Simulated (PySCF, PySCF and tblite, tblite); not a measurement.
# C₃H₁₁BNP: a path driven as rotation about a bond, and NMR exchange, part 2 of 3

PySCF and tblite. Atoms count from 0. Earlier steps stand in the parts before.

### 7 Shieldings, start: PBE0/pcSseg-1 in acetone

The job: settings as JSON, then the geometry in Å.

```
{"job": {"kind": "nmr", "xc": "PBE0", "basis": "pcSseg-1", "solvent": "acetone", "pop": false}, "charge": 0, "multiplicity": 1}
C     -1.232672    -1.278123    -0.188950
C     -0.467359    -0.132132     0.487595
C     -1.370168     1.101181     0.585830
B      0.922084     0.117483    -0.265620
N      1.245816     1.342666    -0.812154
P      2.137117    -1.352869    -0.520667
H     -2.139594    -1.519561     0.363282
H     -1.511630    -0.998944    -1.203155
H     -0.610656    -2.171010    -0.242438
H     -0.251586    -0.457730     1.514300
H     -2.284655     0.862302     1.126546
H     -0.867272     1.909358     1.113803
H     -1.649801     1.451279    -0.406439
H      2.096857     1.522674    -1.320112
H      0.639927     2.145892    -0.772719
H      2.038412    -1.874318     0.757552
H      3.298181    -0.656118    -0.226566
```

The program printed:

```text
coarse grid: 13856 points
cycle   1  E = -541.4449058556  dE =  4.157e-01  |g| = 4.667e-01  |ddm| = 3.439e+00
cycle   2  E = -541.4310364359  dE =  1.387e-02  |g| = 5.400e-01  |ddm| = 9.010e-01
cycle   3  E = -541.5023931228  dE = -7.136e-02  |g| = 4.657e-02  |ddm| = 4.751e-01
cycle   4  E = -541.5027899098  dE = -3.968e-04  |g| = 2.493e-02  |ddm| = 6.024e-02
cycle   5  E = -541.5029242865  dE = -1.344e-04  |g| = 5.632e-03  |ddm| = 2.103e-02
cycle   6  E = -541.5029315250  dE = -7.238e-06  |g| = 1.794e-03  |ddm| = 6.820e-03
final grid: 126848 points
cycle   7  E = -541.5354634644  dE = -4.710e-05  |g| = 9.430e-03  |ddm| = 3.557e-02
cycle   8  E = -541.5354543368  dE =  9.128e-06  |g| = 1.127e-02  |ddm| = 1.868e-02
cycle   9  E = -541.5354864112  dE = -3.207e-05  |g| = 4.995e-04  |ddm| = 9.872e-03
cycle  10  E = -541.5354864553  dE = -4.417e-08  |g| = 2.316e-04  |ddm| = 5.058e-04
cycle  11  E = -541.5354864661  dE = -1.071e-08  |g| = 6.225e-05  |ddm| = 1.826e-04
cycle  12  E = -541.5354864669  dE = -8.047e-10  |g| = 1.970e-05  |ddm| = 6.036e-05
converged SCF energy = -541.5354864669

GIAO shielding tensors (ppm)
atom      isotropic    diamagn.    paramagn.     s11        s22        s33       span
  0 C      165.064     249.476     -84.412    148.234    162.514    184.443     36.210
  1 C      161.249     248.721     -87.472    143.490    165.836    174.422     30.931
  2 C      168.461     248.893     -80.432    156.864    160.950    187.569     30.706
  3 B       52.112     195.515    -143.402     16.326     27.637    112.374     96.048
  4 N      150.502     317.984    -167.482     52.613    183.812    215.080    162.467
  5 P      574.696     968.664    -393.968    493.484    598.403    632.201    138.717
  6 H       30.555      30.705      -0.150     26.325     28.110     37.231     10.906
  7 H       31.125      31.457      -0.332     28.026     28.847     36.502      8.476
  8 H       30.480      31.500      -1.020     24.723     30.922     35.796     11.073
  9 H       30.515      33.348      -2.834     26.120     29.829     35.596      9.476
 10 H       30.686      30.602       0.084     26.146     28.607     37.305     11.160
 11 H       30.454      31.554      -1.099     25.858     28.424     37.082     11.224
 12 H       30.953      31.971      -1.017     27.475     29.146     36.239      8.764
 13 H       26.924      30.218      -3.294     21.297     25.410     34.064     12.768
 14 H       26.886      32.233      -5.347     20.973     26.067     33.618     12.645
 15 H       30.229      31.250      -1.022     24.785     29.066     36.835     12.049
 16 H       30.072      30.601      -0.529     24.867     27.632     37.718     12.851
```

It took 16 s on 1 thread of INTEL XEON PLATINUM 8581C at 2.10GHz, shared host; peak memory 0.89 GiB.

This run: HOMO -6.93 eV, LUMO 0.48 eV; dipole 3.19 D.

### 8 Shieldings, saddle of leg 1: PBE0/pcSseg-1 in acetone

The job: settings as JSON, then the geometry in Å.

```
{"job": {"kind": "nmr", "xc": "PBE0", "basis": "pcSseg-1", "solvent": "acetone", "pop": false}, "charge": 0, "multiplicity": 1}
C     -1.179459    -1.318471    -0.166320
C     -0.459038    -0.116953     0.463491
C     -1.375919     1.111061     0.434687
B      0.971423     0.108331    -0.221054
N      1.425765     1.374304    -0.779946
P      2.144647    -1.356261    -0.489753
H     -2.106042    -1.535003     0.362959
H     -1.419385    -1.110472    -1.207351
H     -0.545316    -2.204145    -0.135153
H     -0.286497    -0.369646     1.519742
H     -2.315746     0.901696     0.942797
H     -0.905699     1.959613     0.928621
H     -1.603921     1.393731    -0.591829
H      0.832211     1.722702    -1.522885
H      1.490503     2.121022    -0.099922
H      2.013450    -1.975378     0.739213
H      3.319024    -0.706130    -0.177299
```

The program printed:

```text
coarse grid: 13856 points
cycle   1  E = -541.3992060984  dE =  4.013e-01  |g| = 5.022e-01  |ddm| = 3.456e+00
cycle   2  E = -541.3804230746  dE =  1.878e-02  |g| = 5.900e-01  |ddm| = 1.230e+00
cycle   3  E = -541.4623493147  dE = -8.193e-02  |g| = 3.980e-02  |ddm| = 7.075e-01
cycle   4  E = -541.4626566902  dE = -3.074e-04  |g| = 1.942e-02  |ddm| = 6.187e-02
cycle   5  E = -541.4627386310  dE = -8.194e-05  |g| = 4.560e-03  |ddm| = 2.223e-02
cycle   6  E = -541.4627432181  dE = -4.587e-06  |g| = 1.501e-03  |ddm| = 6.363e-03
final grid: 126848 points
cycle   7  E = -541.4944801566  dE = -3.872e-05  |g| = 9.687e-03  |ddm| = 3.338e-02
cycle   8  E = -541.4944702983  dE =  9.858e-06  |g| = 1.162e-02  |ddm| = 2.023e-02
cycle   9  E = -541.4945036220  dE = -3.332e-05  |g| = 4.260e-04  |ddm| = 1.109e-02
cycle  10  E = -541.4945036552  dE = -3.320e-08  |g| = 1.778e-04  |ddm| = 5.928e-04
cycle  11  E = -541.4945036619  dE = -6.728e-09  |g| = 4.248e-05  |ddm| = 1.965e-04
cycle  12  E = -541.4945036623  dE = -3.944e-10  |g| = 1.206e-05  |ddm| = 5.568e-05
converged SCF energy = -541.4945036623

GIAO shielding tensors (ppm)
atom      isotropic    diamagn.    paramagn.     s11        s22        s33       span
  0 C      164.880     249.144     -84.264    142.525    167.528    184.588     42.063
  1 C      151.515     252.971    -101.456    124.011    159.865    170.668     46.657
  2 C      167.827     248.667     -80.841    157.572    162.035    183.873     26.301
  3 B        3.710     191.047    -187.337    -77.450     -5.877     94.457    171.907
  4 N      222.065     316.805     -94.740    166.806    198.765    300.624    133.818
  5 P      519.335     968.873    -449.539    445.897    484.358    627.750    181.853
  6 H       30.453      30.704      -0.252     26.169     28.458     36.731     10.563
  7 H       31.031      31.590      -0.559     28.028     28.879     36.186      8.158
  8 H       30.392      31.636      -1.244     25.107     30.173     35.895     10.789
  9 H       30.210      33.825      -3.616     25.471     30.373     34.785      9.314
 10 H       30.887      30.889      -0.001     26.326     29.195     37.140     10.813
 11 H       30.413      31.896      -1.483     25.891     28.605     36.743     10.852
 12 H       31.032      32.086      -1.054     27.857     29.074     36.165      8.308
 13 H       30.677      31.463      -0.786     24.699     26.657     40.675     15.977
 14 H       30.551      31.135      -0.585     24.449     26.480     40.723     16.275
 15 H       28.915      31.283      -2.369     23.960     28.222     34.563     10.603
 16 H       29.544      30.650      -1.107     24.824     27.388     36.419     11.595
```

It took 20 s on 1 thread of INTEL XEON PLATINUM 8581C at 2.10GHz, shared host; peak memory 0.84 GiB.

Key values: HOMO -6.42 eV, LUMO -0.84 eV; dipole 2.98 D.

Orbitals, density, ELF and potential are computed afterwards from the orbital file.

Frontier orbitals at PBE0/pcSseg-1, with the share of their density that lies nearest to each atom:

```
orbital  energy (eV)                    lies on
   HOMO        -6.42  N4 37 %; P5 20 %; C1 11 %
   LUMO        -0.84           B3 55 %; P5 10 %
```

ELF in a plane through or near 6 of the atoms.

Values, 10 rows by 14 columns:
```
0.00 0.00 0.00 0.00 0.00 0.00 0.00 0.00 0.00 0.00 0.00 0.00 0.00 0.00
0.00 0.00 0.00 0.00 0.00 0.00 0.00 0.01 0.00 0.00 0.00 0.00 0.00 0.00
0.00 0.00 0.01 0.19 0.25 0.04 0.41 0.98 0.17 0.78 0.11 0.00 0.00 0.00
0.00 0.00 0.19 0.69 0.79 0.44 0.23 0.97 0.68 1.00 0.75 0.00 0.00 0.00
0.00 0.01 0.39 0.85 0.81 0.73 0.31 0.75 0.65 0.06 0.01 0.00 0.00 0.00
0.00 0.01 0.83 0.96 0.35 0.56 0.19 0.65 0.60 0.49 0.44 0.05 0.00 0.00
0.00 0.00 0.02 0.01 0.50 0.80 0.83 0.03 0.75 0.92 0.13 0.01 0.00 0.00
0.00 0.00 0.00 0.03 0.73 0.79 0.72 0.04 0.07 0.12 0.02 0.00 0.00 0.00
0.00 0.00 0.00 0.00 0.03 0.10 0.10 0.00 0.00 0.00 0.00 0.00 0.00 0.00
0.00 0.00 0.00 0.00 0.00 0.00 0.00 0.00 0.00 0.00 0.00 0.00 0.00 0.00
```
The map spans 12.0 Å across and 9.9 Å up, centred on the molecule. Atoms in the plane (x, y in Å): C0 (0.9, 1.5), B3 (-1.0, -0.3), N4 (-1.2, -1.7), P5 (-2.4, 0.9), H6 (1.8, 1.9), H8 (0.1, 2.2).

log10 of the density (e/Å³) in the same plane.

Ten even steps from '0' (-4.0) to '9' (1.7):
```
0000000000000000000000000000
0000000000000000000000000000
0000000111111222211000000000
0000112222223343333210000000
0001223333334555444321000000
0002334555445676666532100000
0012345666545677776542100000
0023456687654568766532100000
0123456798665667654432100000
0123456666666666655443210000
0023455556688666666543210000
0012344455676656676653210000
0001223456777645676543210000
0000013456787644555432100000
0000012345676543444322000000
0000001234555432222210000000
0000000123343321111100000000
0000000001121100000000000000
0000000000000000000000000000
0000000000000000000000000000
```
The map spans 12.0 Å across and 9.9 Å up, centred on the molecule. Atoms in the plane (x, y in Å): C0 (0.9, 1.5), B3 (-1.0, -0.3), N4 (-1.2, -1.7), P5 (-2.4, 0.9), H6 (1.8, 1.9), H8 (0.1, 2.2).

On the surface of density 0.002 e/bohr³ the electrostatic potential runs from -1.58 V near N4 to 1.74 V near H14.

### 9 Single-point energy: PBE0/pcSseg-1 in acetone

The job: settings as JSON, then the geometry in Å.

```
{"job": {"kind": "sp", "xc": "PBE0", "basis": "pcSseg-1", "solvent": "acetone", "pop": false}, "charge": 0, "multiplicity": 1}
C     -1.163448    -1.326214    -0.162686
C     -0.431606    -0.120226     0.445763
C     -1.339079     1.112308     0.410904
B      0.988917     0.105241    -0.239951
N      1.359883     1.413608    -0.750266
P      2.142932    -1.413667    -0.491232
H     -2.082303    -1.533518     0.382809
H     -1.418885    -1.123855    -1.200656
H     -0.535289    -2.216739    -0.134557
H     -0.249290    -0.363160     1.503016
H     -2.267398     0.922746     0.947139
H     -0.838931     1.963374     0.863667
H     -1.579222     1.371360    -0.616730
H      2.176991     1.827168    -0.321340
H      1.521550     1.424555    -1.749306
H      1.950728    -2.016749     0.735082
H      3.328058    -0.806616    -0.118235
```

The program printed:

```text
coarse grid: 13856 points
cycle   1  E = -541.3966316358  dE =  3.973e-01  |g| = 5.087e-01  |ddm| = 3.455e+00
cycle   2  E = -541.3745169775  dE =  2.211e-02  |g| = 6.059e-01  |ddm| = 1.284e+00
cycle   3  E = -541.4611619909  dE = -8.665e-02  |g| = 4.255e-02  |ddm| = 7.586e-01
cycle   4  E = -541.4615282826  dE = -3.663e-04  |g| = 2.060e-02  |ddm| = 6.949e-02
cycle   5  E = -541.4616211862  dE = -9.290e-05  |g| = 4.450e-03  |ddm| = 2.369e-02
cycle   6  E = -541.4616255748  dE = -4.389e-06  |g| = 1.538e-03  |ddm| = 6.237e-03
final grid: 126848 points
cycle   7  E = -541.4937342316  dE = -3.753e-05  |g| = 9.770e-03  |ddm| = 3.323e-02
cycle   8  E = -541.4937231823  dE =  1.105e-05  |g| = 1.191e-02  |ddm| = 2.127e-02
cycle   9  E = -541.4937580814  dE = -3.490e-05  |g| = 5.006e-04  |ddm| = 1.187e-02
cycle  10  E = -541.4937581280  dE = -4.659e-08  |g| = 1.928e-04  |ddm| = 6.754e-04
cycle  11  E = -541.4937581358  dE = -7.885e-09  |g| = 4.174e-05  |ddm| = 2.166e-04
cycle  12  E = -541.4937581362  dE = -3.786e-10  |g| = 1.310e-05  |ddm| = 5.388e-05
converged SCF energy = -541.4937581362
```

It took 8.6 s on 1 thread of INTEL XEON PLATINUM 8581C at 2.10GHz, shared host; peak memory 0.68 GiB.

In short: HOMO -6.33 eV, LUMO -0.87 eV; dipole 1.57 D.

### 10 Barriers, rates and exchange

The job: settings as JSON, then the geometry in Å.

```
{"job": {"smiles": "CC(C)B(N)P", "charge": 0, "mult": 1, "motion": "rotation", "what": "aminoborane", "atoms": [3, 4], "drives": [{"terms": [["t", [1, 3, 4, 13], 0.25], ["t", [1, 3, 4, 14], 0.25], ["t", [5, 3, 4, 13], 0.25], ["t", [5, 3, 4, 14], 0.25]], "by": 180, "n": 12}], "flip": [3, 4], "study": "path", "level": {"kind": "nmr", "xc": "PBE0", "basis": "pcSseg-1", "solvent": "acetone"}, "fields": [300, 400, 500], "first": 4, "seed": 28, "kind": "path"}, "charge": 0, "multiplicity": 1}
C     -1.232672    -1.278123    -0.188950
C     -0.467359    -0.132132     0.487595
C     -1.370168     1.101181     0.585830
B      0.922084     0.117483    -0.265620
N      1.245816     1.342666    -0.812154
P      2.137117    -1.352869    -0.520667
H     -2.139594    -1.519561     0.363282
H     -1.511630    -0.998944    -1.203155
H     -0.610656    -2.171010    -0.242438
H     -0.251586    -0.457730     1.514300
H     -2.284655     0.862302     1.126546
H     -0.867272     1.909358     1.113803
H     -1.649801     1.451279    -0.406439
H      2.096857     1.522674    -1.320112
H      0.639927     2.145892    -0.772719
H      2.038412    -1.874318     0.757552
H      3.298181    -0.656118    -0.226566
```

The program printed:

```text
stationary points (kcal/mol above the start)
  n  kind          group   xTB      DFT    lowest mode
  0  minimum      C1       0.00     0.00      44.7
  1  saddle       C1      21.42    25.69    -542.4
  2  saddle       C1      22.20    26.20    -576.6
  3  minimum      C1       0.00     0.00      45.4

GFN2-xTB energies: T/K, barrier G, reaction G (kcal/mol), k forward, k back (1/s)
 150.00    19.76     0.00   1.16e-16   1.17e-16
 200.00    19.75     0.00   2.71e-09   2.73e-09
 250.00    19.75     0.00   7.69e-05   7.74e-05
 298.15    19.74     0.00     0.0602     0.0606
 350.00    19.75     0.00       10.4       10.5
 400.00    19.75     0.00        429        431
 500.00    19.78     0.01   8.07e+04   8.11e+04

PBE0/pcSseg-1 + D3(BJ), IEF-PCM acetone energies: T/K, barrier G, reaction G (kcal/mol), k forward, k back (1/s)
 150.00    24.03     0.00   8.16e-23   8.23e-23
 200.00    24.02     0.00   6.95e-14      7e-14
 250.00    24.02     0.00   1.68e-08   1.69e-08
 298.15    24.01     0.00   5.24e-05   5.27e-05
 350.00    24.02     0.00      0.026     0.0261
 400.00    24.02     0.00       2.29        2.3
 500.00    24.05     0.00   1.24e+03   1.24e+03
```

Barriers by level (kcal/mol; entropies in cal/(mol K)). Zero-point and thermal terms come from xTB in every row. ΔG‡ leaves symmetry out; the rate counts equivalent paths (a factor of 2) and all 2 saddles; effective ΔG‡, where given, is the barrier that would give that rate by Eyring's equation alone:

```
                                  level    ΔE‡  with zero-point    ΔH‡   ΔS‡  ΔG‡ (298 K)  ΔE of reaction  k at 298 K (1/s)  effective ΔG‡
                               GFN2-xTB  21.42            19.77  19.72  -0.1        19.74            0.00              0.06          19.12
PBE0/pcSseg-1 + D3(BJ), IEF-PCM acetone  25.69            24.04  23.99  -0.1        24.01            0.00           5.2e-05          23.29
```

Sites that the driver pairs across this motion, and where their lines would merge (no couplings; faster rotations or exchange between molecules can average them sooner):

```
nucleus  sites: shielding (ppm)  proton frequency (MHz)  spread (Hz)  coalescence (K)  lines at 298 K
     ¹H  H13: 26.92; H14: 26.89                     300           11              432               2
     ¹H  H13: 26.92; H14: 26.89                     400           15              437               2
     ¹H  H13: 26.92; H14: 26.89                     500           19              440               2
```

(Part 2 of 3 ends here.)

Hardware used for the timed runs behind this: one thread of Intel Xeon Platinum 8581C. The machines were shared with other jobs.
